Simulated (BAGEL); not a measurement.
# C2H3FOSi (SMILES F[SiH]1C=CO1): HF/STO-3G (density fitting with qzvpp-jkfit)

What is the vertical singlet–triplet gap of C2H3FOSi at HF/STO-3G (density fitting with qzvpp-jkfit)? 

The results are computed with BAGEL 1.2.2.

## Step 1: The system as given

C2H3FOSi: 8 atoms, total charge 0, spin state singlet. SMILES: `F[SiH]1C=CO1`. The coordinates come from a PBE0-D4/def2-TZVP relaxation.

Bond lengths: F1–Si2 1.584 Å, Si2–C3 1.818 Å, C3–C4 1.344 Å, Si2–O5 1.700 Å, C4–O5 1.385 Å, Si2–H6 1.475 Å, C3–H7 1.076 Å, C4–H8 1.087 Å. Some angles: F1–Si2–C3 121.1°, F1–Si2–O5 112.5°, C3–Si2–O5 79.6°, Si2–C3–C4 82.7°, C3–C4–O5 111.3°, Si2–O5–C4 86.1°, F1–Si2–H6 106.6°, C3–Si2–H6 121.6°, O5–Si2–H6 112.6°, Si2–C3–H7 148.1°.

## Step 2: A single-point energy at HF/STO-3G (density fitting with qzvpp-jkfit)

input.json reads:

```json
{ "bagel": [

{
  "title": "molecule",
  "basis": "sto-3g",
  "df_basis": "qzvpp-jkfit",
  "angstrom": true,
  "geometry": [
    { "atom": "F", "xyz": [      -1.631300,       1.279000,       1.085500 ] },
    { "atom": "Si", "xyz": [      -0.441700,       0.896500,       0.111400 ] },
    { "atom": "C", "xyz": [       0.771800,      -0.378900,       0.565700 ] },
    { "atom": "C", "xyz": [       0.210300,      -1.035800,      -0.463100 ] },
    { "atom": "O", "xyz": [      -0.866200,      -0.335000,      -0.980200 ] },
    { "atom": "H", "xyz": [      -0.036800,       2.141800,      -0.566900 ] },
    { "atom": "H", "xyz": [       1.632000,      -0.653600,       1.150700 ] },
    { "atom": "H", "xyz": [       0.453900,      -1.971300,      -0.959100 ] }
  ]
},

{ "title": "hf" },

{ "title": "print", "file": "orbitals.molden", "orbitals": true }

]}
```

Started as:

```console
$ BAGEL_NUM_THREADS=1 BAGEL input.json > input.out
```

Log:

```text
* using 1 threads per process

  ===============================================================
  ===============================================================

  *** Geometry ***

  { "atom" : "F", "xyz" : [     -3.082710,      2.416960,      2.051298 ] },
  { "atom" : "Si", "xyz" : [     -0.834692,      1.694139,      0.210515 ] },
  { "atom" : "C", "xyz" : [      1.458491,     -0.716017,      1.069018 ] },
  { "atom" : "C", "xyz" : [      0.397409,     -1.957378,     -0.875132 ] },
  { "atom" : "O", "xyz" : [     -1.636881,     -0.633058,     -1.852310 ] },
  { "atom" : "H", "xyz" : [     -0.069542,      4.047415,     -1.071286 ] },
  { "atom" : "H", "xyz" : [      3.084033,     -1.235125,      2.174508 ] },
  { "atom" : "H", "xyz" : [      0.857747,     -3.725217,     -1.812436 ] },

  Number of auxiliary basis functions:      486

  Since a DF basis is specified, we compute 2- and 3-index integrals:
    o Being stored without compression. Storage requirement is 0.004 GB

  Number of basis functions:       32
  Number of electrons      :       46

    * METHOD: MOLECULE                             0.15

  *** RHF ***

  === Nuclear Repulsion ===
   228.8301131195

      * DIIS with orbital gradients will be used.

  === RHF iteration (sto-3g) ===
      0       -533.89934707          0.01687790           0.02
      1       -534.00115765          0.00568861           0.02
      2       -534.01035249          0.00116461           0.02
      3       -534.01115146          0.00031939           0.02
      4       -534.01122490          0.00009679           0.02
      5       -534.01123237          0.00003104           0.02
      6       -534.01123287          0.00001627           0.02
      7       -534.01123304          0.00000574           0.02
      8       -534.01123307          0.00000129           0.02
      9       -534.01123307          0.00000039           0.02
     10       -534.01123307          0.00000011           0.02
     11       -534.01123307          0.00000003           0.02
     12       -534.01123307          0.00000001           0.02
     13       -534.01123307          0.00000001           0.02
    * SCF iteration converged.

    * Permanent dipole moment:
           (   -0.534378,    -0.257190,    -0.101537) a.u.

    * METHOD: HF                                   0.39

    * METHOD: PRINT                                0.00

  ===============================================================
```

Run time: 0.7 s. Hardware: 1 thread of Arm Neoverse V2, shared host.

## Step 3: The triplet

job.json reads:

```json
{ "bagel": [

{
  "title": "molecule",
  "basis": "sto-3g",
  "df_basis": "qzvpp-jkfit",
  "angstrom": true,
  "geometry": [
    { "atom": "F", "xyz": [      -1.631300,       1.279000,       1.085500 ] },
    { "atom": "Si", "xyz": [      -0.441700,       0.896500,       0.111400 ] },
    { "atom": "C", "xyz": [       0.771800,      -0.378900,       0.565700 ] },
    { "atom": "C", "xyz": [       0.210300,      -1.035800,      -0.463100 ] },
    { "atom": "O", "xyz": [      -0.866200,      -0.335000,      -0.980200 ] },
    { "atom": "H", "xyz": [      -0.036800,       2.141800,      -0.566900 ] },
    { "atom": "H", "xyz": [       1.632000,      -0.653600,       1.150700 ] },
    { "atom": "H", "xyz": [       0.453900,      -1.971300,      -0.959100 ] }
  ]
},

{
  "title": "uhf",
  "nopen": 2
},

{
  "title": "print",
  "file": "orbitals.molden",
  "orbitals": true
}

]}
```

Started as:

```console
$ BAGEL_NUM_THREADS=1 BAGEL job.json > job.out
```

Log:

```text
* using 1 threads per process

  ===============================================================
  ===============================================================

  *** Geometry ***

  { "atom" : "F", "xyz" : [     -3.082710,      2.416960,      2.051298 ] },
  { "atom" : "Si", "xyz" : [     -0.834692,      1.694139,      0.210515 ] },
  { "atom" : "C", "xyz" : [      1.458491,     -0.716017,      1.069018 ] },
  { "atom" : "C", "xyz" : [      0.397409,     -1.957378,     -0.875132 ] },
  { "atom" : "O", "xyz" : [     -1.636881,     -0.633058,     -1.852310 ] },
  { "atom" : "H", "xyz" : [     -0.069542,      4.047415,     -1.071286 ] },
  { "atom" : "H", "xyz" : [      3.084033,     -1.235125,      2.174508 ] },
  { "atom" : "H", "xyz" : [      0.857747,     -3.725217,     -1.812436 ] },

  Number of auxiliary basis functions:      486

  Since a DF basis is specified, we compute 2- and 3-index integrals:
    o Being stored without compression. Storage requirement is 0.004 GB

  Number of basis functions:       32
  Number of electrons      :       46

    * METHOD: MOLECULE                             0.15

  *** Open-shell HF ***

  === Nuclear Repulsion ===
   228.8301131195

      * DIIS with orbital gradients will be used.

  === UHF iteration (sto-3g) ===
      0       -533.79782329          0.02778550           0.04
      1       -533.88310248          0.00856236           0.04
      2       -533.89083069          0.00384045           0.04
      3       -533.89250591          0.00120298           0.04
      4       -533.89331548          0.00078617           0.04
      5       -533.89364528          0.00051682           0.04
      6       -533.89384993          0.00010881           0.05
      7       -533.89386002          0.00003400           0.04
      8       -533.89386470          0.00001111           0.04
      9       -533.89386618          0.00000639           0.04
     10       -533.89386673          0.00000289           0.04
     11       -533.89386680          0.00000121           0.05
     12       -533.89386681          0.00000044           0.04
     13       -533.89386681          0.00000015           0.04
     14       -533.89386681          0.00000005           0.04
     15       -533.89386681          0.00000002           0.04
     16       -533.89386681          0.00000001           0.04
     17       -533.89386681          0.00000001           0.04
    * SCF iteration converged.

    * S^2 (UHF) is 2.0236

    * Permanent dipole moment:
           (   -0.521166,    -0.412704,    -0.269848) a.u.

    * METHOD: UHF                                  0.87

    * METHOD: PRINT                                0.00

  ===============================================================
```

Run time: 1.2 s. Hardware: 1 thread of Arm Neoverse V2, shared host.

## Step 4: Summary of results

Level: HF/STO-3G (density fitting with qzvpp-jkfit).

| quantity | value |
| --- | --- |
| singlet: total energy | -534.01123 Eh |
| singlet: dipole moment | 1.53 D |
| singlet: HOMO energy | -7.20 eV |
| singlet: LUMO energy | 8.39 eV |
| singlet: HOMO–LUMO gap | 15.59 eV |
| triplet: total energy | -533.89387 Eh |
| triplet: dipole moment | 1.82 D |
| triplet: ⟨S²⟩ | 2.024 |
| vertical energy of the triplet above the singlet | 3.194 eV |

In words: At this shape the triplet lies 3.19 eV (308 kJ/mol) above the singlet. In a minimal basis such a difference can be off by several eV, whatever the method.
